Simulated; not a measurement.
# YPt: the cost of one run

Program: an electronic-structure code. Level of theory: DFT PBE, scalar-relativistic, plane waves, PAW. These are calculated values, not measurements.

### 1 The structure to begin with

It takes space group P6/mmm (No. 191, hexagonal). Conventional cell: a = 5.702 Å, b = 5.702 Å, c = 4.600 Å, α = 90.00°, β = 90.00°, γ = 120.00°. Y (site symmetry mmm) is surrounded by 6 Pt at 2.83 to 2.85 Å and 4 Y at 2.85 Å. Around Pt (site symmetry 6/mmm) lie 6 Y at 2.85 Å. Pt (site symmetry -6m2) has 6 Y at 2.83 Å as nearest neighbours.

As a file:

```cif
data_structure
_symmetry_space_group_name_H-M 'P 1'
_symmetry_Int_Tables_number 1
_cell_length_a 5.7016
_cell_length_b 5.7016
_cell_length_c 4.6002
_cell_angle_alpha 90.000
_cell_angle_beta 90.000
_cell_angle_gamma 120.000
_cell_volume 129.51
loop_
_atom_site_label
_atom_site_type_symbol
_atom_site_fract_x
_atom_site_fract_y
_atom_site_fract_z
_atom_site_occupancy
Y1 Y 0.50000 0.00000 0.00000 1
Y2 Y 0.50000 0.50000 0.00000 1
Y3 Y 0.00000 0.50000 0.00000 1
Pt1 Pt 0.00000 0.00000 0.00000 1
Pt2 Pt 0.33333 0.66667 0.50000 1
Pt3 Pt 0.66667 0.33333 0.50000 1
```

This is candidate A: CoSn type (P6/mmm, No. 191).

(A quick probe on a coarse mesh, which set the mesh and smearing, is not shown.)

### 3 Coarse relaxation (candidate A)

File input.yaml:

```yaml
crystal:
  lattice:
    - [5.7016236434, 0.0, 0.0]
    - [-2.8508118217, 4.937750918, 0.0]
    - [0.0, 0.0, 4.6001736214]
  atoms:
    - { symbol: "Y", position: [0.5, 0.0, 0.0] }
    - { symbol: "Y", position: [0.5, 0.5, 0.0] }
    - { symbol: "Y", position: [0.0, 0.5, 0.0] }
    - { symbol: Pt, position: [0.0, 0.0, 0.0] }
    - { symbol: Pt, position: [0.3333333333, 0.6666666667, 0.5] }
    - { symbol: Pt, position: [0.6666666667, 0.3333333333, 0.5] }
basis:
  ecutwfc: 420
kpoints:
  mp_grid: { grid: [6, 6, 4] }
hamiltonian:
  xc: pbe
scf:
  occupations: { method: gaussian, width: 0.1 }
  lower_state_search: "off"
output:
  forces: true
  stress: true
  eigenvalues: true
relax:
  adjacent_minimum: "off"
  f_tol: 0.04
  max_steps: 70
  cell: { stress_tol: 0.4 }
```

Launch:

```console
$ dft run input.yaml --threads 1 --pin off --max-ram 2560MiB --backend cpu --events-out ev --progress --plain --runs-dir out
```

**Question.** How long does this run take on 1 thread of Arm Neoverse V2, shared host, and how much memory does it need?

About 80 s, with a peak of 0.48 GiB.
